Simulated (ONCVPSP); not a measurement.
**Pseudopotential generation for Ba: ONCV, LDA (Perdew-Wang 92)**

Do these settings give a usable potential? It is generated, then checked for transferability, scattering, ghosts and hardness.

The numbers are computed with ONCVPSP 4.0.1.1 (patched build) (LDA (Perdew-Wang 92), scalar-relativistic, spin-unpolarised reference atom).

## 1. The design

The settings as typed:

- element: barium (Ba, Z = 56)
- type: optimised norm-conserving Vanderbilt (ONCV)
- frozen core: [Kr] 4d10
- valence charge: 10
- reference configuration: 5s2 5p6 6s1.5 6p0.5
- partial waves: 5s+6s: rc 2.85 bohr, ncon 3, nbas 6, qcut 4.6 1/bohr, 2 projectors; 5p+6p: rc 3.15 bohr, ncon 4, nbas 9, qcut 5.5 1/bohr, 2 projectors; d scattering state at 0.3 Ha: rc 3.15 bohr, ncon 4, nbas 7, qcut 2.8 1/bohr, 2 projectors, debl 3.6 Ha; f scattering state at 0.06 Ha: rc 3.00 bohr, ncon 4, nbas 8, qcut 3.5 1/bohr, 2 projectors, debl 2.4 Ha
- local potential: polynomial inside 1.95 bohr (lpopt 5, dvloc0 6 Ha)
- core correction: Teter function, fcfact 2.25, rcfact 1.6

## 2. The generation run

Ba.dat reads:

```
# ATOM AND REFERENCE CONFIGURATION
# atsym  z   nc   nv     iexc    psfile
  Ba 56.00    9    4  -001012      upf
#
#   n    l    f
    1    0    2.00
    2    0    2.00
    2    1    6.00
    3    0    2.00
    3    1    6.00
    3    2   10.00
    4    0    2.00
    4    1    6.00
    4    2   10.00
    5    0    2.00
    5    1    6.00
    6    0    1.50
    6    1    0.50
#
# PSEUDOPOTENTIAL AND OPTIMIZATION
# lmax
    3
#
#   l,   rc,      ep,       ncon, nbas, qcut
    0    2.85    0.00    3    6    4.60
    1    3.15    0.00    4    9    5.50
    2    3.15    0.30    4    7    2.80
    3    3.00    0.06    4    8    3.50
#
# LOCAL POTENTIAL
# lloc, lpopt,  rc(5),   dvloc0
    4    5    1.95    6.00
#
# VANDERBILT-KLEINMAN-BYLANDER PROJECTORs
# l, nproj, debl
    0    2    2.50
    1    2    1.10
    2    2    3.60
    3    2    2.40
#
# MODEL CORE CHARGE
# icmod, fcfact, rcfact
    3    2.25    1.60
#
# LOG DERIVATIVE ANALYSIS
# epsh1, epsh2, depsh
   -3.00    5.00    0.02
#
# OUTPUT GRID
# rlmax, drl
    6.00    0.01
#
# TEST CONFIGURATIONS
# ncnf
    4
# nvcnf
#   n    l    f
    4
    5    0    2.00
    5    1    6.00
    6    0    2.00
    6    1    0.00
#
    4
    5    0    2.00
    5    1    6.00
    6    0    1.00
    6    1    0.00
#
    4
    5    0    2.00
    5    1    6.00
    6    0    0.00
    6    1    0.00
#
    4
    5    0    2.00
    5    1    5.00
    6    0    2.00
    6    1    0.00
#
```

Started as:

```bash
$ oncvpsp.x < Ba.dat > Ba.out
```

Output in Ba.out (without the consistency checks and plot data):

```text
ONCVPSP  (Optimized Norm-Conservinng Vanderbilt PSeudopotential)
scalar-relativistic version 4.0.1.1, modified

#   n    l    f        energy (Ha)
    1    0    2.00    -1.3678636E+03
    2    0    2.00    -2.1626190E+02
    2    1    6.00    -1.9402771E+02
    3    0    2.00    -4.5649514E+01
    3    1    6.00    -3.8520819E+01
    3    2   10.00    -2.8138912E+01
    4    0    2.00    -8.9617722E+00
    4    1    6.00    -6.6598283E+00
    4    2   10.00    -3.3169032E+00
    5    0    2.00    -1.2640435E+00
    5    1    6.00    -7.1225566E-01
    6    0    1.50    -1.3477655E-01
    6    1    0.50    -5.6896392E-02

Reference configufation results
  iterations    25
  all-electron total energy (Ha)   -8.12927262D+03

Begin loop to  construct optimized pseudo wave functions
and semi-local pseudopoentials for all angular momenta

Calculating optimized projector #   1

 for l=   0

    Fraction of norm inside rc  0.972399
    Optimizing pswf for qcut=   4.60 a_B^-1,  ecut=  10.60 Ha
    Residual kinetic energy error=  7.43D-07 Ha

    Energy error per electron        Cutoff
         Ha          eV             Ha
         0.01000     0.27211        3.61
         0.00100     0.02721        6.26
         0.00010     0.00272        7.86
         0.00001     0.00027        9.05

Calculating optimized projector #   2

 for l=   0

    Fraction of norm inside rc  0.097208
    Optimizing pswf for qcut=   4.60 a_B^-1,  ecut=  10.60 Ha
    Residual kinetic energy error=  3.53D-07 Ha

    Energy error per electron        Cutoff
         Ha          eV             Ha
         0.01000     0.27211        1.70
         0.00100     0.02721        5.62
         0.00010     0.00272        7.56
         0.00001     0.00027        8.85

Calculating optimized projector #   1

 for l=   1

    Fraction of norm inside rc  0.949193
    Optimizing pswf for qcut=   5.50 a_B^-1,  ecut=  15.10 Ha
    Residual kinetic energy error=  9.86D-10 Ha

    Energy error per electron        Cutoff
         Ha          eV             Ha
         0.01000     0.27211        3.37
         0.00100     0.02721        4.52
         0.00010     0.00272        5.55
         0.00001     0.00027        8.70

Calculating optimized projector #   2

 for l=   1

    Fraction of norm inside rc  0.047499
    Optimizing pswf for qcut=   5.50 a_B^-1,  ecut=  15.10 Ha
    Residual kinetic energy error=  5.13D-10 Ha

    Energy error per electron        Cutoff
         Ha          eV             Ha
         0.01000     0.27211        2.21
         0.00100     0.02721        3.47
         0.00010     0.00272        4.65
         0.00001     0.00027        8.64

WARNING wellstate: moderately localized bound state found for n= 5 l=  2
WARNING scattering state with energy  0.05000000
WARNING will be used for the first projector

   Wellstate for l =  2  n =  6
     eigenvalue =   0.0500
     asymptotic potential =   0.5500
     half-point radius = 19.0483

   Wellstate for l =  2  n =  9
     eigenvalue =   3.6500
     asymptotic potential =   4.1500
     half-point radius =  5.3774

Calculating optimized projector #   1

 for l=   2

    Fraction of norm inside rc  0.105604
    Optimizing pswf for qcut=   2.79 a_B^-1,  ecut=   3.90 Ha
    Residual kinetic energy error=  8.66D-04 Ha

    Energy error per electron        Cutoff
         Ha          eV             Ha
         0.01000     0.27211        2.40
         0.00100     0.02721        3.86
         0.00010     0.00272       10.60
         0.00001     0.00027       16.50

Calculating optimized projector #   2

 for l=   2

    Fraction of norm inside rc  0.160401
    Optimizing pswf for qcut=   2.79 a_B^-1,  ecut=   3.90 Ha
    Residual kinetic energy error=  9.98D-01 Ha

    Energy error per electron        Cutoff
         Ha          eV             Ha
         0.01000     0.27211        6.61
         0.00100     0.02721        7.89
         0.00010     0.00272       18.68
         0.00001     0.00027       22.07

   Wellstate for l =  3  n =  5
     eigenvalue =   0.0600
     asymptotic potential =   0.5600
     half-point radius = 28.7922

   Wellstate for l =  3  n =  7
     eigenvalue =   2.4600
     asymptotic potential =   2.9600
     half-point radius =  4.7855

Calculating optimized projector #   1

 for l=   3

    Fraction of norm inside rc  0.156443
    Optimizing pswf for qcut=   3.50 a_B^-1,  ecut=   6.13 Ha
    Residual kinetic energy error=  2.16D-02 Ha

    Energy error per electron        Cutoff
         Ha          eV             Ha
         0.01000     0.27211        7.97
         0.00100     0.02721       27.39
         0.00010     0.00272       31.73
         0.00001     0.00027       46.57

Calculating optimized projector #   2

 for l=   3

    Fraction of norm inside rc  0.257395
    Optimizing pswf for qcut=   3.50 a_B^-1,  ecut=   6.13 Ha
    Residual kinetic energy error=  1.28D+00 Ha

    Energy error per electron        Cutoff
         Ha          eV             Ha
         0.01000     0.27211       38.55
         0.00100     0.02721       48.72
         0.00010     0.00272       73.08

Construct Vanderbilt / Kleinmman-Bylander projectors

B matrix Hermiticity error, ll=   0
   1   2    6.6682E-05

  Orthonormal projector coefficients -1.5218E+00  7.3741E-01

B matrix Hermiticity error, ll=   1
   1   2    2.3403E-05

  Orthonormal projector coefficients -1.7406E+00  2.6735E-01

B matrix Hermiticity error, ll=   2
   1   2    4.8234E-05

  Orthonormal projector coefficients -1.3499E+00 -3.5592E-01

B matrix Hermiticity error, ll=   3
   1   2   -8.0030E-05

  Orthonormal projector coefficients -1.8340E+01 -2.7926E+00

Model core correction analysis
  based on d2Exc/dn_idn_j

d2excae - all-electron derivatives

   -2.307116D-02   -2.046420D-02   -2.069608D-03   -1.018173D-03
   -2.046420D-02   -2.066544D-02   -3.639736D-03   -1.411956D-03
   -2.069467D-03   -3.638962D-03   -2.275960D-02   -1.832202D-02
   -1.018197D-03   -1.411865D-03   -1.831032D-02   -2.341046D-02

d2excps - pseudofunction derivatives with no core correction

   -3.441478D-02   -2.641685D-02   -3.198276D-03   -1.451379D-03
   -2.641773D-02   -2.481756D-02   -4.168385D-03   -1.693251D-03
   -3.198471D-03   -4.167652D-03   -2.287357D-02   -1.836104D-02
   -1.451508D-03   -1.693187D-03   -1.834934D-02   -2.342963D-02

rms 2nd derivative error    3.711923E-03

rmatch, rhocmatch    1.2740    2.7088

Teter function model core charge with specified parameters

d2excps - pseudofunction derivatives with core correction

   -2.398560D-02   -2.019092D-02   -2.344739D-03   -1.073751D-03
   -2.019090D-02   -2.023464D-02   -3.732800D-03   -1.445279D-03
   -2.344600D-03   -3.732020D-03   -2.278569D-02   -1.832966D-02
   -1.073766D-03   -1.445181D-03   -1.831795D-02   -2.341330D-02

rms 2nd derivative error    2.903747E-04

Pseudoatom total energy  -26.193372

Diagnostic tests using Vanderbilt-Kleinman-Bylander pseudopotentials
  1 or more projectors used as specified by nproj input data

   l    rcore       rmatch      e in        delta e   norm test  slope test

   0   2.8569532   2.9436965  -1.2640435   0.0000001   1.0001025   1.0000956
   0   2.8569532   2.9436965  -0.1347765   0.0000017   1.0000231   1.0000004

   1   3.1627786   3.2588074  -0.7122557   0.0000001   1.0000690   1.0000684
   1   3.1627786   3.2588074  -0.0568964   0.0000004   1.0000127   1.0000106

   2   3.1627786   3.2588074   0.0500000  -0.0000001   1.0000333   1.0000333
   2   3.1627786   3.2588074   3.6500000   0.0000321   1.0000160   1.0000160

   3   3.0149836   3.1065250   0.0600000  -0.0000001   0.9994294   0.9994294
   3   3.0149836   3.1065250   2.4600000   0.0000129   1.0000870   1.0000870

 Testing for bound ghosts
   n   l    E NL Schr. Eq   E Basis Diag.   E Cutoff

   1   0       -1.264043       -1.263696     15.84
   2   0       -0.134775       -0.125088     15.84

   2   1       -0.712256       -0.712247     39.71
   3   1       -0.056896       -0.037983     39.71

   3   2       -0.094299       -0.092731     26.05

       3                       -4.075598     43.00  WARNING - GHOST(-)

 Testing for highly-localized positive-energy ghosts
       l    <radius>/rc     E Basis Diag.   E Cutoff

       3        0.880638       19.889095     43.00  WARNING - GHOST(+)

       3        0.992064       29.607870     43.00  WARNING - GHOST(+)

Test configuration 0

   n   l     f        eae           eps        diff
   1   0  2.0000-1367.86356724
   2   0  2.0000 -216.26190458
   2   1  6.0000 -194.02771237
   3   0  2.0000  -45.64951374
   3   1  6.0000  -38.52081935
   3   2 10.0000  -28.13891226
   4   0  2.0000   -8.96177216
   4   1  6.0000   -6.65982828
   4   2 10.0000   -3.31690321
   5   0  2.0000   -1.26404352   -1.26404341    1.02D-07
   5   1  6.0000   -0.71225566   -0.71225553    1.35D-07
   6   0  1.5000   -0.13477655   -0.13477489    1.66D-06
   6   1  0.5000   -0.05689639   -0.05689599    4.06D-07

    Total energies and differences
      AE_ref= -8.12927262D+03  AE_tst= -8.12927262D+03  dif=  0.00D+00
      PS_ref= -2.61933722D+01  PS_tst= -2.61933722D+01  dif=  2.06D-13
      PSP excitation error= -2.06D-13

Test configuration 1

   n   l     f        eae           eps        diff
   1   0  2.0000-1367.84131055
   2   0  2.0000 -216.23961750
   2   1  6.0000 -194.00544878
   3   0  2.0000  -45.62719053
   3   1  6.0000  -38.49850019
   3   2 10.0000  -28.11659038
   4   0  2.0000   -8.93952558
   4   1  6.0000   -6.63759955
   4   2 10.0000   -3.29471275
   5   0  2.0000   -1.24230778   -1.24219608    1.12D-04
   5   1  6.0000   -0.69107538   -0.69108878   -1.34D-05
   6   0  2.0000   -0.12301804   -0.12301016    7.88D-06

    Total energies and differences
      AE_ref= -8.12927262D+03  AE_tst= -8.12931106D+03  dif= -3.84D-02
      PS_ref= -2.61933722D+01  PS_tst= -2.62318009D+01  dif= -3.84D-02
      PSP excitation error= -4.20D-06

Test configuration 2

   n   l     f        eae           eps        diff
   1   0  2.0000-1368.05549131
   2   0  2.0000 -216.45359895
   2   1  6.0000 -194.21942472
   3   0  2.0000  -45.84105306
   3   1  6.0000  -38.71235993
   3   2 10.0000  -28.33046513
   4   0  2.0000   -9.15291753
   4   1  6.0000   -6.85091930
   4   2 10.0000   -3.50786454
   5   0  2.0000   -1.45324126   -1.45345084   -2.10D-04
   5   1  6.0000   -0.90012855   -0.90017487   -4.63D-05
   6   0  1.0000   -0.28740565   -0.28741937   -1.37D-05

    Total energies and differences
      AE_ref= -8.12927262D+03  AE_tst= -8.12910752D+03  dif=  1.65D-01
      PS_ref= -2.61933722D+01  PS_tst= -2.60282427D+01  dif=  1.65D-01
      PSP excitation error= -2.31D-05

Test configuration 3

   n   l     f        eae           eps        diff
   1   0  2.0000-1368.30718126
   2   0  2.0000 -216.70490986
   2   1  6.0000 -194.47072442
   3   0  2.0000  -46.09213091
   3   1  6.0000  -38.96343239
   3   2 10.0000  -28.58156747
   4   0  2.0000   -9.40308896
   4   1  6.0000   -7.10095369
   4   2 10.0000   -3.75758517
   5   0  2.0000   -1.69874207   -1.69964292   -9.01D-04
   5   1  6.0000   -1.14191239   -1.14210690   -1.95D-04

    Total energies and differences
      AE_ref= -8.12927262D+03  AE_tst= -8.12873390D+03  dif=  5.39D-01
      PS_ref= -2.61933722D+01  PS_tst= -2.56545264D+01  dif=  5.39D-01
      PSP excitation error= -1.27D-04

Test configuration 4

   n   l     f        eae           eps        diff
   1   0  2.0000-1368.25905638
   2   0  2.0000 -216.65307937
   2   1  6.0000 -194.41949439
   3   0  2.0000  -46.03785932
   3   1  6.0000  -38.90923754
   3   2 10.0000  -28.52746060
   4   0  2.0000   -9.34469233
   4   1  6.0000   -7.04204380
   4   2 10.0000   -3.69715324
   5   0  2.0000   -1.60663089   -1.61095173   -4.32D-03
   5   1  5.0000   -1.03652660   -1.03940783   -2.88D-03
   6   0  2.0000   -0.33648084   -0.33657629   -9.54D-05

    Total energies and differences
      AE_ref= -8.12927262D+03  AE_tst= -8.12845149D+03  dif=  8.21D-01
      PS_ref= -2.61933722D+01  PS_tst= -2.53705449D+01  dif=  8.23D-01
      PSP excitation error= -1.69D-03
```

Wall time 6.8 s (1 thread of Neoverse-V1, shared host).

The projector energies used in the d channel were 0.050, 3.650 Ha; the program set a typed value aside.

All-electron and pseudo partial waves u(r) = r·R(r), from the program's wave files:

| r (bohr) | 5p AE | 5p PS | 5s AE | 5s PS |
| --- | --- | --- | --- | --- |
| 0.158 | 0.2006 | 0.0189 | 0.1895 | 0.1158 |
| 0.315 | 0.0620 | 0.0731 | 0.0702 | 0.2319 |
| 0.473 | -0.3669 | 0.1577 | -0.4531 | 0.3497 |
| 0.630 | -0.3935 | 0.2634 | -0.4069 | 0.4652 |
| 0.788 | -0.1422 | 0.3808 | -0.0272 | 0.5752 |
| 0.945 | 0.1775 | 0.4973 | 0.3796 | 0.6718 |
| 1.102 | 0.4555 | 0.6032 | 0.6822 | 0.7488 |
| 1.260 | 0.6555 | 0.6902 | 0.8572 | 0.8005 |
| 1.418 | 0.7752 | 0.7515 | 0.9231 | 0.8225 |
| 1.575 | 0.8283 | 0.7843 | 0.9122 | 0.8145 |
| 1.732 | 0.8325 | 0.7895 | 0.8537 | 0.7793 |
| 1.890 | 0.8029 | 0.7699 | 0.7691 | 0.7216 |
| 2.047 | 0.7524 | 0.7308 | 0.6748 | 0.6493 |
| 2.205 | 0.6897 | 0.6775 | 0.5798 | 0.5686 |
| 2.362 | 0.6224 | 0.6164 | 0.4910 | 0.4873 |
| 2.520 | 0.5542 | 0.5518 | 0.4103 | 0.4096 |
| 2.678 | 0.4886 | 0.4878 | 0.3396 | 0.3395 |
| 2.835 | 0.4277 | 0.4275 | 0.2793 | 0.2792 |
| 2.992 | 0.3720 | 0.3719 | 0.2282 | 0.2282 |
| 3.150 | 0.3215 | 0.3215 | 0.1853 | 0.1852 |
| 3.308 | 0.2768 | 0.2767 | 0.1498 | 0.1497 |
| 3.465 | 0.2376 | 0.2376 | 0.1208 | 0.1208 |
| 3.622 | 0.2034 | 0.2034 | 0.0971 | 0.0971 |
| 3.780 | 0.1735 | 0.1734 | 0.0778 | 0.0778 |
| 3.938 | 0.1476 | 0.1476 | 0.0622 | 0.0622 |
| 4.095 | 0.1255 | 0.1255 | 0.0497 | 0.0497 |

Densities times 4π (e/bohr³); a dash where the program caps the true core:

| r (bohr) | pseudo valence | true core | model core |
| --- | --- | --- | --- |
| 0.158 | 1.248 | – | 5.98 |
| 0.473 | 1.855 | – | 5.137 |
| 0.788 | 2.559 | – | 3.773 |
| 1.102 | 2.792 | 7.638 | 2.351 |
| 1.418 | 2.394 | 1.129 | 1.215 |
| 1.732 | 1.66 | 0.1683 | 0.5095 |
| 2.047 | 0.9678 | 0.02569 | 0.1635 |
| 2.362 | 0.5048 | 0.004034 | 0.03619 |
| 2.678 | 0.2546 | 0.0006447 | 0.004134 |
| 2.992 | 0.136 | 0.0001062 | 3.835e-05 |
| 3.308 | 0.08098 | 1.759e-05 | 0.0001174 |
| 3.622 | 0.05461 | 3.001e-06 | 7.553e-05 |
| 3.938 | 0.04025 | 5.354e-07 | 4.973e-06 |

## 3. The configuration tests of the same run

The tests as a table, with energies relative to 5s2 5p6 6s1.5 6p0.5.

| valence configuration | charge | ΔE all-electron (eV) | error AE − PS (meV) |
| --- | --- | --- | --- |
| 5s2 5p6 6s2 6p0 | 0 | -1.046 | -0.1 |
| 5s2 5p6 6s1 6p0 | +1 | 4.493 | -0.6 |
| 5s2 5p6 6s0 6p0 | +2 | 14.659 | -3.5 |
| 5s2 5p5 6s2 6p0 | +1 | 22.344 | -46 |

## 4. Does it scatter like the atom?

Taken from the files of the generation run. The phase is arctan(r·R′/R) of the radial function R, unwrapped, with energies in Ha. A pole is an energy at which the radial function vanishes at the test radius. The pseudo phase is shifted by a multiple of π to meet the all-electron one at the reference energy. Levels narrower than the energy grid can be missing from the poles. The last column is the largest difference on the grid between −0.5 and +0.5 Ha.

| channel | radius (bohr) | reference (Ha) | poles AE | poles PS | window around the reference with phases within 0.05 rad (Ha) | largest difference near zero (rad) |
| --- | --- | --- | --- | --- | --- | --- |
| s | 2.89 | -0.13 | -1.17, 1.89 | -1.17, 1.82, 4.91 | below 2.6 | 0.002 |
| p | 3.20 | -0.06 | -0.61, 1.78 | -0.61, 1.76, 4.93 | below 2.7 | 0.001 |
| d | 3.20 | 0.05 | 0.32, 2.76 | 0.32, 2.76 | the whole range | 0.001 |
| f | 3.05 | 0.06 | 0.11, 1.70, 4.51 | -2.81, 0.23, 3.92 | 0.1 to 0.1 | 0.735 |

Phases (rad) along the scan:

| E (Ha) | f AE | f PS | p AE | p PS |
| --- | --- | --- | --- | --- |
| -2.98 | 1.421 | 1.578 | 1.412 | 1.412 |
| -2.54 | 1.408 | 1.561 | 1.393 | 1.393 |
| -2.10 | 1.390 | 1.548 | 1.365 | 1.365 |
| -1.66 | 1.366 | 1.536 | 1.318 | 1.318 |
| -1.22 | 1.329 | 1.525 | 1.201 | 1.200 |
| -0.78 | 1.265 | 1.511 | -0.906 | -0.906 |
| -0.34 | 1.093 | 1.483 | -1.797 | -1.797 |
| 0.10 | -1.540 | -1.472 | -2.249 | -2.249 |
| 0.54 | -2.836 | -1.615 | -4.009 | -4.011 |
| 0.98 | -4.369 | -1.639 | -4.511 | -4.513 |
| 1.42 | -4.630 | -1.660 | -4.647 | -4.649 |
| 1.86 | -4.756 | -1.694 | -4.724 | -4.729 |
| 2.30 | -4.909 | -1.782 | -4.797 | -4.809 |
| 2.74 | -5.712 | -3.357 | -4.915 | -4.968 |
| 3.18 | -7.530 | -4.609 | -5.450 | -6.401 |
| 3.62 | -7.730 | -4.689 | -7.433 | -7.616 |
| 4.06 | -7.804 | -4.720 | -7.694 | -7.755 |
| 4.50 | -7.853 | -4.737 | -7.773 | -7.814 |
| 4.94 | -7.899 | -4.749 | -7.817 | -7.855 |

## 5. Convergence and ghost test

From the same output: the cutoffs (Ha) at which the residual kinetic energy of the hardest occupied pseudo-wave falls to 1 and 0.1 mHa per electron are 6.3 Ha and 7.9 Ha.

The program's own ghost test: GHOST(-) flagged for f at -110.9 eV; GHOST(+) flagged for f at 541.2 eV, f at 805.7 eV.

Cutoff (Ha) at which the first wave of each channel reaches a given error (Ha per electron):

| error | s | p | d | f |
| --- | --- | --- | --- | --- |
| 1.0e-02 | 3.6 | 3.4 | 2.4 | 8.0 |
| 3.2e-03 | 5.2 | 3.9 | 3.2 | 20.4 |
| 1.0e-03 | 6.3 | 4.5 | 3.9 | 27.4 |
| 3.2e-04 | 7.0 | 5.0 | 5.2 | 29.7 |
| 1.0e-04 | 7.9 | 5.5 | 10.6 | 31.7 |
| 3.2e-05 | 8.5 | 6.2 | 15.1 | 38.2 |
| 1.0e-05 | 9.0 | 8.7 | 16.5 | 46.6 |

## 6. Results

| quantity | value |
| --- | --- |
| cutoffs for 1 and 0.1 mHa per electron, occupied waves | 6.3 Ha and 7.9 Ha |
| bound ghosts | f at -110.90 eV |
| GHOST(+) flags | f at 541 eV, f at 806 eV |
| largest test error (AE − PS) | -46 meV, for 5s2 5p5 6s2 6p0 |
| largest phase difference near zero energy, channels read | 0.735 rad |
| rms error of d²Exc/dn², without and with the model core | 3.71 and 0.29 mHa |
| projector energies reset by the program | d: 0.050, 3.650 Ha |

What this shows: A bound ghost (f) makes it unfit for use: electrons can fall into a state that the atom doesn't have. By total energies transferability is fair: the largest error is 46 meV on 22.3 eV, for 5s2 5p5 6s2 6p0. By its cutoff, 6.3 Ha for the looser tolerance, it is soft on the atom. That counts occupied waves only; other projectors can need more. Near zero energy the largest phase difference among the channels read is 0.73 rad, in the f channel (at the energies tabulated). The program also flags highly localised states, GHOST(+) (f). All of this concerns the isolated atom, not yet a solid.
